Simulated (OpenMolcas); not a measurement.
# Ru⁴⁺ with 6 ligands (chloride): CASSCF and CASPT2 levels and susceptibility

Which state of Ru⁴⁺ lies lowest among these ligands, how large is the field, and what χT follows?

Program: OpenMolcas 26.06. Level of theory: state-averaged CASSCF and CASPT2, spin-orbit coupling by RASSI with atomic mean-field integrals. These are calculated values, not measurements, unless marked.

**1. What is computed**

* Species: Ru⁴⁺ (ruthenium, Z = 44, 40 electrons)
* Basis: ANO-RCC-VDZP [6s5p3d1f], 151 functions with the ligands
* Scalar Hamiltonian: DKH2, point nucleus
* Inactive shells: 1s 2s 2p 3s 3p 3d 4s 4p of the metal, and all ligand shells
* Active space: 4 electrons in 5 orbitals (4d)
* Some configurations of this space: 4d4
* Orbitals: optimised for each spin and parity, averaged over all roots

The outer shells:

4d4
```
4d [↑ ][↑ ][↑ ][↑ ][  ]
```

Ru⁴⁺ is taken with 6 ligands (chloride) in trigonal antiprism coordination (D3d) at 2.27 Å, a polar angle of 58.6° against the regular 54.74°. A charge of +0.333 e stands 3.2 Å behind each ligand. Ligand basis ANO-RCC-VDZP. The distances are assumed, not relaxed.

```xyz
7

Ru    0.0000    0.0000    0.0000
Cl    0.0000    1.9369    1.1838
Cl   -1.6774   -0.9684    1.1838
Cl    1.6774   -0.9684    1.1838
Cl    0.0000   -1.9369   -1.1838
Cl    1.6774    0.9684   -1.1838
Cl   -1.6774    0.9684   -1.1838
```

Each step is its own input file, run in one work folder so that later steps find the files of earlier ones. Labels, J, g values, rates, χT and fits are worked out afterwards by a script from the matrices that RASSI stores. The input lists half of the charges; inversion (Group=XYZ) makes the rest.

**2. Basis and integrals**

a.inp reads:

```
&GATEWAY
Coord
7

Ru 0.0 0.0 0.0
Cl 0.000000 1.936881 1.183804
Cl -1.677388 -0.968440 1.183804
Cl 1.677388 -0.968440 1.183804
Cl 0.000000 -1.936881 -1.183804
Cl 1.677388 0.968440 -1.183804
Cl -1.677388 0.968440 -1.183804
Basis=Ru.ANO-RCC-VDZP,Cl.ANO-RCC-VDZP
Group=XYZ
NoMove
AngMom=0.0 0.0 0.0
AMFI
RICD
XField
3 Angstrom 0
0.000000 4.667286 2.852603 0.333333
4.041988 -2.333642 2.852603 0.333333
4.041988 2.333642 -2.852603 0.333333
&SEWARD
```

Started as:

```sh
$ OMP_NUM_THREADS=1 MOLCAS_MEM=2457 MOLCAS_PROJECT=a pymolcas a.inp > a.log
```

Standard output:

```text
Basis set label: RU.ANO-RCC...6S5P3D1F.

      Electronic valence basis set:
      ------------------
      Associated Effective Charge  44.000000 au
      Associated Actual Charge     44.000000 au
      Nuclear Model: Point charge

      Shell  nPrim  nBasis  Cartesian Spherical Contaminant
         s      21       6        X
         p      18       5        X
         d      13       3                 X
         f       6       1                 X
                  Relativistic Douglas-Kroll-Hess integrals:
                    - DKH order of Hamiltonian: 2
                    - DKH order of Properties : 0
                  Atomic mean-field integrals
```

**3. CASSCF: quintets of even parity, 5 roots**

a.inp reads:

```
&RASSCF
FileOrb=start.orb
Symmetry=1
Spin=5
nActEl=4 0 0
Inactive=36 36
Ras2=5 0
CIRoot=5 5 1
SDav=5
CIMx=300
Iter=150 100
PrWF=0.3
OrbListing=Nothing
MaxOrb=0
LevShft=1.0
>>> COPY $Project.JobIph JOB001
```

Started as:

```sh
$ OMP_NUM_THREADS=1 MOLCAS_MEM=2457 MOLCAS_PROJECT=a pymolcas a.inp > a.log
```

start.orb holds start orbitals that the driver prepared beforehand, or those of the step before.

Standard output (excerpt; [...] marks lines left out):

```text
[...]
      Number of active orbitals                  5
[...]
      Spin quantum number                      2.0
[...]
      Active orbitals                            5   0
[...]
      Number of CSFs                             5
      Number of root(s) required                 5
[...]
      Convergence after 21 iterations
[...]
      Natural orbitals and occupation numbers for root  1
      sym 1:   1.000000   1.000000   1.000000   0.000000   1.000000
      Natural orbitals and occupation numbers for root  2
      sym 1:   1.000000   1.000000   1.000000   1.000000  -0.000000
      Natural orbitals and occupation numbers for root  3
      sym 1:   1.000000   1.000000   1.000000   0.000000   1.000000
::    RASSCF root number  1 Total energy:  -7293.41525698
::    RASSCF root number  2 Total energy:  -7293.41525691
::    RASSCF root number  3 Total energy:  -7293.27871615
::    RASSCF root number  4 Total energy:  -7293.27871615
::    RASSCF root number  5 Total energy:  -7293.27647769
```

**4. Reference wave functions, triplets of even parity, 45 roots**

a.inp reads:

```
&RASSCF
FileOrb=start.orb
Symmetry=1
Spin=3
nActEl=4 0 0
Inactive=36 36
Ras2=5 0
CIRoot=45 45 1
SDav=45
CIMx=300
Iter=150 100
PrWF=0.3
OrbListing=Nothing
MaxOrb=0
LevShft=1.0
>>> COPY $Project.JobIph JOB002
```

Started as:

```sh
$ OMP_NUM_THREADS=1 MOLCAS_MEM=2457 MOLCAS_PROJECT=a pymolcas a.inp > a.log
```

Standard output (excerpt; [...] marks lines left out):

```text
[...]
      Number of active orbitals                  5
[...]
      Spin quantum number                      1.0
[...]
      Active orbitals                            5   0
[...]
      Number of CSFs                            45
      Number of root(s) required                45
[...]
      Convergence after 14 iterations
[...]
      Natural orbitals and occupation numbers for root  1
      sym 1:   1.988598   0.997557   1.002507   0.007985   0.003353
      Natural orbitals and occupation numbers for root  2
      sym 1:   1.000981   1.988600   0.999089   0.004371   0.006960
      Natural orbitals and occupation numbers for root  3
      sym 1:   1.000152   1.000152   1.988660   0.005518   0.005518
::    RASSCF root number  1 Total energy:  -7293.46113006
::    RASSCF root number  2 Total energy:  -7293.46113006
::    RASSCF root number  3 Total energy:  -7293.46026511
[...]
::    RASSCF root number 27 Total energy:  -7293.22290086
::    RASSCF root number 28 Total energy:  -7293.20865674
::    RASSCF root number 29 Total energy:  -7293.20763621
::    RASSCF root number 30 Total energy:  -7293.20763619
```

**5. CASSCF: singlets of even parity, 50 roots**

a.inp reads:

```
&RASSCF
FileOrb=start.orb
Symmetry=1
Spin=1
nActEl=4 0 0
Inactive=36 36
Ras2=5 0
CIRoot=50 50 1
SDav=50
CIMx=300
Iter=150 100
PrWF=0.3
OrbListing=Nothing
MaxOrb=0
LevShft=1.0
>>> COPY $Project.JobIph JOB003
```

Started as:

```sh
$ OMP_NUM_THREADS=1 MOLCAS_MEM=2457 MOLCAS_PROJECT=a pymolcas a.inp > a.log
```

Standard output (excerpt; [...] marks lines left out):

```text
[...]
      Number of active orbitals                  5
[...]
      Spin quantum number                      0.0
[...]
      Active orbitals                            5   0
[...]
      Number of CSFs                            50
      Number of root(s) required                50
[...]
      Convergence after 14 iterations
[...]
      Natural orbitals and occupation numbers for root  1
      sym 1:   1.724816   0.527279   1.724814   0.011546   0.011546
      Natural orbitals and occupation numbers for root  2
      sym 1:   0.860060   1.162733   1.952303   0.004559   0.020345
      Natural orbitals and occupation numbers for root  3
      sym 1:   1.483255   1.794927   0.693780   0.018538   0.009501
::    RASSCF root number  1 Total energy:  -7293.42591566
::    RASSCF root number  2 Total energy:  -7293.42442458
::    RASSCF root number  3 Total energy:  -7293.42442458
[...]
::    RASSCF root number 27 Total energy:  -7293.19630954
::    RASSCF root number 28 Total energy:  -7293.19149720
::    RASSCF root number 29 Total energy:  -7293.17621279
::    RASSCF root number 30 Total energy:  -7293.17621276
```

**6. State interaction with spin-orbit coupling**

a.inp reads:

```
&RASSI
NrOfJobIphs=3 5 45 50
1 2 3 4 5
1 2 3 4 5 6 7 8 9 10 11 12 13 14 15 16 17 18 19 20 21 22 23 24 25 26 27
28 29 30 31 32 33 34 35 36 37 38 39 40 41 42 43 44 45
1 2 3 4 5 6 7 8 9 10 11 12 13 14 15 16 17 18 19 20 21 22 23 24 25 26 27
28 29 30 31 32 33 34 35 36 37 38 39 40 41 42 43 44 45 46 47 48 49 50
IphNames
JOB001
JOB002
JOB003
EJob
SpinOrbit
DIPRint=1.0
SOCoupling=1000.0
Subsets=2
Property=9
'ANGMOM' 1 'ANGMOM' 2 'ANGMOM' 3 'MLTPL  1' 1 'MLTPL  1' 2 'MLTPL  1' 3
'AMFI' 1 'AMFI' 2 'AMFI' 3
SOProperty=3
'ANGMOM' 1 'ANGMOM' 2 'ANGMOM' 3
```

Standard output (excerpt; [...] marks lines left out):

```text
[...]
Eigenvalues of complex Hamiltonian:
   -----------------------------------
  (Shifted by EMIN (a.u.) =      -7293.4611300604)
 SO State       Relative EMIN(au)   Rel lowest level(eV)    D:o, cm**(-1)
     1            -0.0059008354        0.0000000000              0.0000
     2            -0.0028384296        0.0833323064            672.1204
     3            -0.0028384279        0.0833323538            672.1208
     4            -0.0027497170        0.0857462993            691.5905
     5             0.0009895671        0.1874974020           1512.2685
     6             0.0009895672        0.1874974052           1512.2686
     7             0.0019919351        0.2147732274           1732.2629
     8             0.0019919374        0.2147732876           1732.2634
     9             0.0022971698        0.2230790868           1799.2542
    10             0.0349441839        1.1114495957           8964.4455
    11             0.0364212260        1.1516419583           9288.6188
[...]
```

Time for these steps: 67 s (1 thread of Arm Neoverse V1, shared host).

States without spin-orbit coupling:

| state | degeneracy | E (cm-1) |
| --- | --- | --- |
| 3E | 2 | 0 |
| triplet | 1 | 190 |
| singlet | 1 | 7729 |
| 1E | 2 | 8056 |
| 1E | 2 | 9300 |
| 5E | 2 | 10068 |
| singlet | 1 | 17923 |
| 3E | 2 | 22720 |
| 3E | 2 | 25156 |
| triplet | 1 | 25353 |
| triplet | 1 | 25860 |
| 3E | 2 | 25915 |
| triplet | 1 | 26679 |
| triplet | 1 | 27553 |
| 3E | 2 | 28234 |
| 1E | 2 | 30634 |
| singlet | 1 | 30809 |
| singlet | 1 | 30894 |
| 1E | 2 | 32359 |
| singlet | 1 | 32379 |
| 1E | 2 | 33379 |
| 3E | 2 | 37429 |
| triplet | 1 | 37697 |
| triplet | 1 | 37932 |

With spin-orbit coupling:

```
E (cm-1)  Degeneracy  2S+1               g
     0.0           1     3                
   672.1           2     3  0.00 0.00 0.74
   691.6           1     3                
    1512           2     3  0.00 0.00 2.31
    1732           2     3  0.00 0.00 1.60
    1799           1     3                
    8964           1     1                
    9289           2     1  0.00 0.00 0.28
   10518           2     1  0.00 0.00 1.46
   11235           1     5                
   11239           1     5                
   11299           2     5  0.00 0.00 3.33
   11345           2     5  0.00 0.00 0.01
   11368           1     5                
   11412           1     5                
   11418           2     5  0.00 0.00 7.53
   19187           1     1                
   23809           1     3                
   23881           2     3  0.00 0.00 1.47
   23906           1     3                
   23965           2     3  0.00 0.00 2.41
   25777           1     3                
   26000           2     3  0.00 0.00 1.82
   26021           1     3
```

The table of states holds 24 of 67 computed; the rest, higher up, is left out. Principal g values are given for doublets only; a zero marks a field direction without first-order Zeeman splitting.

Powder χT (cm³ K/mol): 0.01 at 2 K, 0.02 at 5 K, 0.04 at 10 K, 0.08 at 20 K, 0.21 at 50 K, 0.42 at 100 K, 0.62 at 150 K, 0.82 at 200 K, 0.98 at 250 K, 1.12 at 300 K.

The orbitals of the open shell are 61 to 82 % metal; the Mulliken charge of the metal is +0.65 e.

[end of part 1 of 3]
